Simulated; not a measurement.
# LaBi2ClO4: properties at the relaxed cell

Method: DFT PBE+D3(BJ), scalar-relativistic, plane waves, PAW.

### 1 Starting point

Symmetry: P4/mmm, No. 123, tetragonal system. Conventional cell: a = 3.959 Å, b = 3.959 Å, c = 9.037 Å, α = 90.00°, β = 90.00°, γ = 90.00°. La (site symmetry 4/mmm) is surrounded by 8 O at 2.49 Å. Bi (site symmetry 4mm) is surrounded by 4 O at 2.26 Å. Around Cl (site symmetry 4/mmm) lie 8 Bi at 3.40 Å. O (site symmetry 2mm) has 2 Bi at 2.26 Å and 2 La at 2.49 Å as nearest neighbours.

Structure file:

```xyz
8
Lattice="3.9586 0.0000 0.0000 0.0000 3.9586 0.0000 0.0000 0.0000 9.0374" Properties=species:S:1:pos:R:3 pbc="T T T"
La    0.0000    0.0000    0.0000
Bi    1.9793    1.9793    2.5964
Bi    1.9793    1.9793    6.4411
Cl    0.0000    0.0000    4.5187
O     0.0000    1.9793    1.5120
O     0.0000    1.9793    7.5255
O     1.9793    0.0000    1.5120
O     1.9793    0.0000    7.5255
```

It goes back to a database entry, which need not be the stable form.

This cell was relaxed beforehand with the same method: volume 17.70 Å³/atom, gap on the mesh 1.25 eV.

### 2 The cell under PBEsol

File input.yaml:

```yaml
crystal:
  lattice:
    - [3.9585887358, 0.0, 0.0]
    - [0.0, 3.9585887358, 0.0]
    - [0.0, 0.0, 9.0374415102]
  atoms:
    - { symbol: La, position: [0.0, 0.0, 0.0] }
    - { symbol: Bi, position: [0.5, 0.5, 0.28729198] }
    - { symbol: Bi, position: [0.5, 0.5, 0.71270802] }
    - { symbol: Cl, position: [0.0, 0.0, 0.5] }
    - { symbol: O, position: [0.0, 0.5, 0.1672996308] }
    - { symbol: O, position: [0.0, 0.5, 0.8327003692] }
    - { symbol: O, position: [0.5, 0.0, 0.1672996308] }
    - { symbol: O, position: [0.5, 0.0, 0.8327003692] }
basis:
  ecutwfc: 420
kpoints:
  mp_grid: { grid: [8, 8, 4] }
hamiltonian:
  xc: pbesol
scf:
  occupations: { method: gaussian, width: 0.02 }
output:
  forces: true
  stress: true
  eigenvalues: true
relax:
  adjacent_minimum: "off"
  f_tol: 0.005
  max_steps: 50
  cell: { stress_tol: 0.05 }
```

On the command line:

```console
$ dft run input.yaml --threads 2 --pin off --max-ram 5120MiB --backend cpu --events-out ev --progress --plain --runs-dir out
```

**Question.** How long does this run take on 2 threads of Intel Xeon 6975P-C (Granite Rapids), shared host, and how much memory does it need?

About 50 s, with a peak of 0.63 GiB.
